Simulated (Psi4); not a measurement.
# B3LYP/def2-SVP (core potential) run of TaF5 (tantalum pentafluoride)

What is the vertical ionisation energy of TaF5 (tantalum pentafluoride) at B3LYP/def2-SVP (core potential)? 

The results are computed with Psi4 1.11.

6 further runs of the same task are left out: 6 that didn't finish.

## 1. The system as given

TaF5 has 6 atoms, charge 0, and is taken as a singlet. SMILES: `F[Ta](F)(F)(F)F`. The shape is that of a PBE0-D4/def2-TZVP optimisation.

Bond lengths: F1–Ta2 1.876 Å, Ta2–F3 1.846 Å, Ta2–F4 1.846 Å, Ta2–F5 1.876 Å, Ta2–F6 1.846 Å. Angles: F1–Ta2–F3 90.0°, F1–Ta2–F4 90.0°, F1–Ta2–F5 180.0°, F1–Ta2–F6 90.0°, F3–Ta2–F4 120.0°, F3–Ta2–F5 90.0°, F3–Ta2–F6 120.0°, F4–Ta2–F5 90.0°, F4–Ta2–F6 120.0°, F5–Ta2–F6 90.0°.

## 2. A single-point energy at B3LYP/def2-SVP (core potential)

File f5ta.json:

```json
{
  "schema_name": "qcschema_input",
  "schema_version": 1,
  "molecule": {
    "schema_name": "qcschema_molecule",
    "schema_version": 2,
    "symbols": ["F", "Ta", "F", "F", "F", "F"],
    "geometry": [-1.94673916, -2.43742545, 1.68299009, 0.00015118, -9.449e-05, 3.779e-05, 2.91439232, -1.62849039, 1.01242077, -1.52345941, -0.86572133, -3.01634305, 1.94658798, 2.4377845, -1.68264994, -1.39089512, 2.49394716, 2.00358212],
    "molecular_charge": 0,
    "molecular_multiplicity": 1,
    "fix_symmetry": "c1"
  },
  "driver": "energy",
  "model": {
    "method": "b3lyp",
    "basis": "def2-SVP"
  },
  "keywords": {
    "reference": "rks",
    "puream": true,
    "e_convergence": 1e-09,
    "d_convergence": 1e-08,
    "scf_type": "pk",
    "dft_radial_points": 99,
    "dft_spherical_points": 590,
    "scf_properties": ["DIPOLE", "MULLIKEN_CHARGES", "LOWDIN_CHARGES"]
  }
}
```

The run is started by

```
$ psi4 --qcschema f5ta.json -n 1 --memory 2200MB
```

stdout:

```text
[...]
    !!!  WARNING: ECP capability is in beta. Please check occupations closely.  !!!
[...]
  Running in c1 symmetry.
[...]
  Nuclear repulsion =  316.003001651506111
[...]
  Multiplicity = 1
[...]
  Nalpha       = 29
  Nbeta        = 29
[...]
    Number of basis functions: 102
[...]
   @RKS iter   1:  -555.74092202146403   -6.94580e-01   1.08111e-02 DIIS/ADIIS
[...]
   @RKS iter  12:  -556.20593200162057   -8.52651e-12   8.60529e-09 DIIS
[...]
    Orbital Energies [Eh]
    ---------------------
    Doubly Occupied:
       1A    -24.736293     2A    -24.736277     3A    -24.736260
       4A    -24.703862     5A    -24.703688     6A     -2.886754
       7A     -1.642353     8A     -1.642351     9A     -1.636289
      10A     -1.203796    11A     -1.175743    12A     -1.174470
      13A     -1.174454    14A     -1.134184    15A     -0.544484
      16A     -0.535680    17A     -0.535673    18A     -0.524797
      19A     -0.524794    20A     -0.517365    21A     -0.474855
      22A     -0.474577    23A     -0.473938    24A     -0.473936
      25A     -0.444340    26A     -0.444339    27A     -0.438886
      28A     -0.434636    29A     -0.434622
[...]
  @RKS Final Energy:  -556.20593200162057
   => Energetics <=
    Nuclear Repulsion Energy =            316.0030016515061106
    One-Electron Energy =               -1421.0270320886911577
    Two-Electron Energy =                 596.6810842352126656
    DFT Exchange-Correlation Energy =     -47.8629857996481718
    Empirical Dispersion Energy =           0.0000000000000000
    VV10 Nonlocal Energy =                  0.0000000000000000
    Total Energy =                       -556.2059320016205675
[...]
 Multipole Moments:
 ------------------------------------------------------------------------------------
     Multipole            Electronic (a.u.)      Nuclear  (a.u.)        Total (a.u.)
 ------------------------------------------------------------------------------------
 L = 1.  Multiply by 2.5417464519 to convert [e a0] to [Debye]
 Dipole X            :          0.0046656           -0.0043523            0.0003133
 Dipole Y            :         -0.0030878            0.0028385           -0.0002493
 Dipole Z            :          0.0009536           -0.0009461            0.0000075
 Magnitude           :                                                    0.0004005
[...]
  Mulliken Charges: (a.u.)
   Center  Symbol    Alpha    Beta     Spin     Total
       1     F     4.66655  4.66655  0.00000 -0.33310
       2    TA     5.74422  5.74422  0.00000  1.51155
       3     F     4.64090  4.64090  0.00000 -0.28179
       4     F     4.64089  4.64089  0.00000 -0.28177
       5     F     4.66655  4.66655  0.00000 -0.33310
       6     F     4.64089  4.64089  0.00000 -0.28179
   Total alpha = 29.00000, Total beta = 29.00000, Total charge = -0.00000
  Lowdin Charges: (a.u.)
   Center  Symbol    Alpha    Beta     Spin     Total
[...]
```

The result, in JSON:

```text
{
 "driver": "energy",
 "model": {
  "method": "b3lyp",
  "basis": "def2-SVP"
 },
 "success": true,
 "return_result": -556.2059320016206,
 "properties": {
  "calcinfo_nbasis": 102,
  "calcinfo_nmo": 102,
  "calcinfo_nalpha": 29,
  "calcinfo_nbeta": 29,
  "calcinfo_natom": 6,
  "nuclear_repulsion_energy": 316.0030016515061,
  "return_energy": -556.2059320016206,
  "scf_one_electron_energy": -1421.0270320886912,
  "scf_two_electron_energy": 596.6810842352127,
  "scf_xc_energy": -47.86298579964817,
  "scf_dipole_moment": [0.00031332661063032674, -0.0002493329966382074, 7.538239298776617e-06],
  "scf_total_energy": -556.2059320016206,
  "scf_iterations": 12
 }
}
```


## 3. The doublet cation: energy and gradient at UB3LYP/def2-SVP (core potential)

File calc.in:

```
memory 2.2 GB

molecule system {
  1 2
  F     -1.030170    -1.289830     0.890600
  Ta     0.000080    -0.000050     0.000020
  F      1.542230    -0.861760     0.535750
  F     -0.806180    -0.458120    -1.596180
  F      1.030090     1.290020    -0.890420
  F     -0.736030     1.319740     1.060250
  symmetry c1
  no_reorient
  no_com
}

set basis def2-SVP
set reference uks
set puream true
set e_convergence 1e-09
set d_convergence 1e-08
set scf_type pk
set dft_radial_points 99
set dft_spherical_points 590
set maxiter 100

energy_value, wavefunction = gradient("b3lyp", return_wfn=True)
oeprop(wavefunction, "MAYER_INDICES", "MULLIKEN_CHARGES", "QUADRUPOLE", title="B3LYP")
```

The run is started by

```
$ psi4 -i calc.in -o calc.out -n 1
```

calc.out, cut to the lines that bear on the results:

```text
[...]
    !!!  WARNING: ECP capability is in beta. Please check occupations closely.  !!!
[...]
  Running in c1 symmetry.
[...]
  Nuclear repulsion =  316.003001731711834
[...]
  Multiplicity = 2
[...]
  Nalpha       = 29
  Nbeta        = 28
[...]
    Number of basis functions: 102
[...]
   @UKS iter   1:  -555.29230302782446   -3.43544e-01   9.22717e-03 DIIS/ADIIS
[...]
   @UKS iter  34:  -555.67357674477205   -9.36780e-11   7.60817e-09 DIIS
[...]
   @S^2 Observed:                7.592886606E-01
[...]
  @UKS Final Energy:  -555.67357674477205
   => Energetics <=
    Nuclear Repulsion Energy =            316.0030017317118336
    One-Electron Energy =               -1405.6050188871536193
    Two-Electron Energy =                 581.4007873094643628
    DFT Exchange-Correlation Energy =     -47.4723468987944841
    Empirical Dispersion Energy =           0.0000000000000000
    VV10 Nonlocal Energy =                  0.0000000000000000
    Total Energy =                       -555.6735767447720491
[...]
  -Total Gradient:
     Atom            X                  Y                   Z
    ------   -----------------  -----------------  -----------------
       1        0.019930365747     0.017591602357    -0.018632858375
       2       -0.009457417074     0.016985081581     0.013662443294
       3       -0.000672354912     0.002209033564     0.002422338298
       4       -0.001998976936     0.002466299046     0.001259963865
       5       -0.015098866744    -0.026271896650     0.011648425279
       6        0.007331396000    -0.012992759996    -0.010339095127
[...]
 Multipole Moments:
 ------------------------------------------------------------------------------------
     Multipole            Electronic (a.u.)      Nuclear  (a.u.)        Total (a.u.)
 ------------------------------------------------------------------------------------
 L = 1.  Multiply by 2.5417464519 to convert [e a0] to [Debye]
[...]
  Mulliken Charges: (a.u.)
   Center  Symbol    Alpha    Beta     Spin     Total
       1     F     4.72239  4.40853  0.31386 -0.13092
       2    TA     5.58995  5.72271 -0.13276  1.68734
       3     F     4.64019  4.51864  0.12155 -0.15883
       4     F     4.64016  4.51867  0.12149 -0.15883
       5     F     4.72239  4.40853  0.31387 -0.13092
       6     F     4.68492  4.42292  0.26200 -0.10784
   Total alpha = 29.00000, Total beta = 28.00000, Total charge =  1.00000
  Mayer Bond Indices:
[...]
```


## 4. Outcome

At B3LYP/def2-SVP (core potential):

| quantity | value |
| --- | --- |
| singlet TaF5: total energy | -556.20593 Eh |
| singlet TaF5: dipole moment | 0.00 D |
| singlet TaF5: HOMO energy | -11.83 eV |
| singlet TaF5: LUMO energy | -2.77 eV |
| singlet TaF5: HOMO–LUMO gap | 9.06 eV |
| doublet cation: total energy | -555.67358 Eh |
| doublet cation: HOMO energy (highest over α and β) | -18.43 eV |
| doublet cation: LUMO energy (lowest over α and β) | -17.14 eV |
| doublet cation: ⟨S²⟩ | 0.759 |
| doublet cation: largest force on an atom | 1.669 eV/Å |
| vertical ionisation energy (to the doublet cation) | 14.486 eV |

The vertical ionisation energy comes to 14.49 eV (1398 kJ/mol). The negative HOMO energy of the first species, 11.83 eV, lies 2.66 eV below that difference.

Cost: of two timed runs behind this (inputs of 6 atoms), the shorter took 23 s of wall time and the longer 1.8 min, on one thread of Intel Xeon Platinum 8259CL (Skylake/Cascade Lake). The hosts were shared with other jobs, which can slow a run.
